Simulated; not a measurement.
# DME alone in a box

A gas-phase reference: DME in a box wide enough to part it from its images, to get its energy and shape.

Method: DFT PBE, scalar-relativistic, plane waves, PAW.

**1. The structure to begin with**

Bond lengths (14 of 15 bonds, heavy atoms first): C1–O2 1.427 Å, O2–C3 1.395 Å, C3–C4 1.532 Å, C4–O5 1.395 Å, O5–C6 1.410 Å, C1–H7 1.094 Å, C1–H8 1.124 Å, C1–H9 1.109 Å, C3–H10 1.097 Å, C3–H11 1.126 Å, C4–H12 1.120 Å, C4–H13 1.153 Å, C6–H14 1.104 Å, C6–H15 1.116 Å. Angles (14 of 26 angles, heavy atoms first): C1–O2–C3 109.2°, O2–C3–C4 109.1°, C3–C4–O5 111.3°, C4–O5–C6 110.4°, O2–C1–H7 111.9°, O2–C1–H8 108.3°, O2–C1–H9 109.7°, O2–C3–H10 112.9°, O2–C3–H11 110.4°, C4–C3–H10 108.1°, C4–C3–H11 105.9°, C3–C4–H12 109.0°, C3–C4–H13 107.6°, O5–C4–H12 111.9°.

Structure file:

```xyz
16

C    11.4989    7.9613    7.4583
O    10.1542    7.7545    7.8898
C     9.5532    6.7969    7.0722
C     8.1061    6.5842    7.5283
O     7.3800    7.7749    7.4832
C     6.0543    7.5598    7.9140
H    12.0853    7.0383    7.4916
H    11.9773    8.7144    8.1412
H    11.5007    8.3867    6.4343
H    10.0660    5.8273    7.1013
H     9.4906    7.1702    6.0114
H     7.6388    5.7856    6.8972
H     8.1359    6.1965    8.6142
H     5.5456    6.8154    7.2761
H     6.0441    7.2571    8.9886
H     5.5000    8.5191    7.8750
```

**2. Relaxation**

input.yaml reads:

```yaml
crystal:
  lattice:
    - [17.5853250028, 0.0, 0.0]
    - [0.0, 14.5, 0.0]
    - [0.0, 0.0, 15.0]
  atoms:
    - { symbol: C, position: [0.6538913521, 0.5490568335, 0.497218256] }
    - { symbol: O, position: [0.5774241383, 0.5347916457, 0.5259897847] }
    - { symbol: C, position: [0.5432462521, 0.4687507736, 0.4714815712] }
    - { symbol: C, position: [0.4609588902, 0.4540828082, 0.5018888545] }
    - { symbol: O, position: [0.4196698048, 0.5361971585, 0.4988805525] }
    - { symbol: C, position: [0.3442829036, 0.5213640713, 0.5275977111] }
    - { symbol: H, position: [0.687239218, 0.4853981062, 0.4994383091] }
    - { symbol: H, position: [0.6810979733, 0.6009955156, 0.5427484863] }
    - { symbol: H, position: [0.6539927188, 0.5783929462, 0.4289561939] }
    - { symbol: H, position: [0.5724099487, 0.4018826638, 0.4734222873] }
    - { symbol: H, position: [0.539688837, 0.4944997315, 0.4007606353] }
    - { symbol: H, position: [0.4343859218, 0.3990044844, 0.4598118401] }
    - { symbol: H, position: [0.4626517609, 0.4273434844, 0.5742827963] }
    - { symbol: H, position: [0.3153521083, 0.4700283832, 0.4850735712] }
    - { symbol: H, position: [0.3437038942, 0.5004893969, 0.5992393647] }
    - { symbol: H, position: [0.312760782, 0.5875271933, 0.5250009828] }
  symmetry: { detect: false }
basis:
  ecutwfc: 420
kpoints:
  mp_grid: { grid: [1, 1, 1] }
hamiltonian:
  xc: pbe
scf:
  occupations: { method: gaussian, width: 0.005 }
output:
  forces: true
  eigenvalues: true
relax:
  adjacent_minimum: "off"
  f_tol: 0.01
  max_steps: 120
```

The run is started by

```
dft run input.yaml --threads 4 --pin off --max-ram 11264MiB --backend cpu --events-out ev --progress --plain --runs-dir out
```

Output, cut to the lines that bear on the results:

```text
Warning: RAYON_NUM_THREADS=4 ignored (pool sized by the plan → 4); use --threads N
[...]
Pseudopotentials: kind: paw
Pseudopotential: C, paw, valence charge 4, recommended cutoff 420 eV (normal), C.paw
Pseudopotential: O, paw, valence charge 6, recommended cutoff 420 eV (normal), O.paw
Pseudopotential: H, paw, valence charge 1, recommended cutoff 420 eV (normal), H.paw
Functional definition: PBE
[...]
Crystal: 16 atoms, lattice volume = 3824.808 Å³
Basis set: ecut = 420 eV, 74725 PW (Γ), exchange–correlation on 240×200×216 points (8 copies of the dense FFT grid, shifted against one another)
Bands: 35, of which v1, the nominal top of the filled ones, is band 19 counted from 1 (18 counted from 0)
Symmetry: 1 space group operations
k-points: 1
[...]
SCF iter   1: F=—  HF=-2297.147939 eV  |F-HF|=—  |Δ(HF+E_count)|=         —  Δρ=1.54e-3  dr2=1.49e-1  ethr=1.77e-3  ⟨swp⟩=11.0  Hψ=266  notcnv=0  defer=2
[...]
relax step   1: F+E_penalty+E_count = -2297.12938818 eV  Δ(F+E_penalty+E_count) = +0.000e0 eV  max|allowed force component| = 1.613e0 eV/Å  Δτ_max = 0.0000 Å  (8 SCF iters, dr2 threshold 2.50e-6 eV, accepted)
[...]
relax step   7: F+E_penalty+E_count = -2297.27517195 eV  Δ(F+E_penalty+E_count) = -2.388e-4 eV  max|allowed force component| = 1.639e-2 eV/Å  Δτ_max = 0.0229 Å  (7 SCF iters, dr2 threshold 1.14e-6 eV, accepted)
[...]
  atom   8  H      0.00162100     0.00122131     0.00079329
[...]
--- Band table (eV) ---
[...]
--- Relaxed structure (8 steps of the walk, 8 accepted, 0 SCFs on fresh bases) ---
  F+E_penalty+E_count = -2297.27521394 eV   max|allowed force component| = 3.765e-3 eV/Å
  atoms:
    - { symbol: C, position: [0.6551586032824083, 0.5488019373793309, 0.4987818876809404] }
    - { symbol: O, position: [0.5814399666576294, 0.5271844438765074, 0.5302489813976418] }
    - { symbol: C, position: [0.5414105711639817, 0.46947572626034845, 0.470044068249222] }
    - { symbol: C, position: [0.46179424048046425, 0.45267686931201356, 0.5043113839770325] }
    - { symbol: O, position: [0.41678572655053475, 0.5327214146148671, 0.4913479658981638] }
    - { symbol: C, position: [0.34266817387620624, 0.5220164876785728, 0.5265582130330031] }
    - { symbol: H, position: [0.6901349255850179, 0.4860602073560762, 0.4896295895632858] }
    - { symbol: H, position: [0.6821184948461663, 0.5930045542730704, 0.5489396595259712] }
    - { symbol: H, position: [0.6529674161656266, 0.5862065467648931, 0.4345831696719607] }
    - { symbol: H, position: [0.5709847296922804, 0.4023362040221536, 0.46293957382405243] }
    - { symbol: H, position: [0.5385046293634346, 0.5016981373764532, 0.40318790353658057] }
    - { symbol: H, position: [0.43678998872152686, 0.39334002048616884, 0.4680496420235184] }
    - { symbol: H, position: [0.4641995320055722, 0.4343611677907785, 0.5759332145161556] }
    - { symbol: H, position: [0.3120385480170075, 0.46425275674670363, 0.49436933215755985] }
    - { symbol: H, position: [0.34396549271181426, 0.5093535908164482, 0.5992431140605018] }
    - { symbol: H, position: [0.3117954649803297, 0.5863151315456139, 0.5136234978844098] }
```

It took 34 s on 4 threads of Arm Neoverse V2, shared host; peak memory 1.7 GiB.

| step | energy from step 1 (eV) | largest force component (eV/Å) |
| --- | --- | --- |
| 1 | 0.0000 | 1.6129 |
| 2 | -0.1162 | 0.6245 |
| 3 | -0.1400 | 0.2185 |
| 4 | -0.1449 | 0.0131 |
| 5 | -0.1449 | 0.0131 |
| 6 | -0.1455 | 0.0338 |
| 7 | -0.1458 | 0.0164 |
| 8 | -0.1458 | 0.0038 |

After: Bond lengths (14 of 15 bonds, heavy atoms first): C1–O2 1.415 Å, O2–C3 1.418 Å, C3–C4 1.511 Å, C4–O5 1.418 Å, O5–C6 1.415 Å, C1–H7 1.107 Å, C1–H8 1.096 Å, C1–H9 1.106 Å, C3–H10 1.109 Å, C3–H11 1.108 Å, C4–H12 1.109 Å, C4–H13 1.107 Å, C6–H14 1.107 Å, C6–H15 1.106 Å. Angles (14 of 26 angles, heavy atoms first): C1–O2–C3 111.9°, O2–C3–C4 109.8°, C3–C4–O5 109.8°, C4–O5–C6 111.9°, O2–C1–H7 111.6°, O2–C1–H8 107.3°, O2–C1–H9 111.5°, O2–C3–H10 110.3°, O2–C3–H11 110.5°, C4–C3–H10 109.0°, C4–C3–H11 109.5°, C3–C4–H12 109.0°, C3–C4–H13 109.5°, O5–C4–H12 110.3°.

**3. What came out**

| quantity | value |
| --- | --- |
| energy | -2297.2752 eV |
| shortest bond | 1.096 Å |
| gap between highest filled and lowest empty level | 5.15 eV |

In words: The run has no spin polarisation, as suits a closed shell.
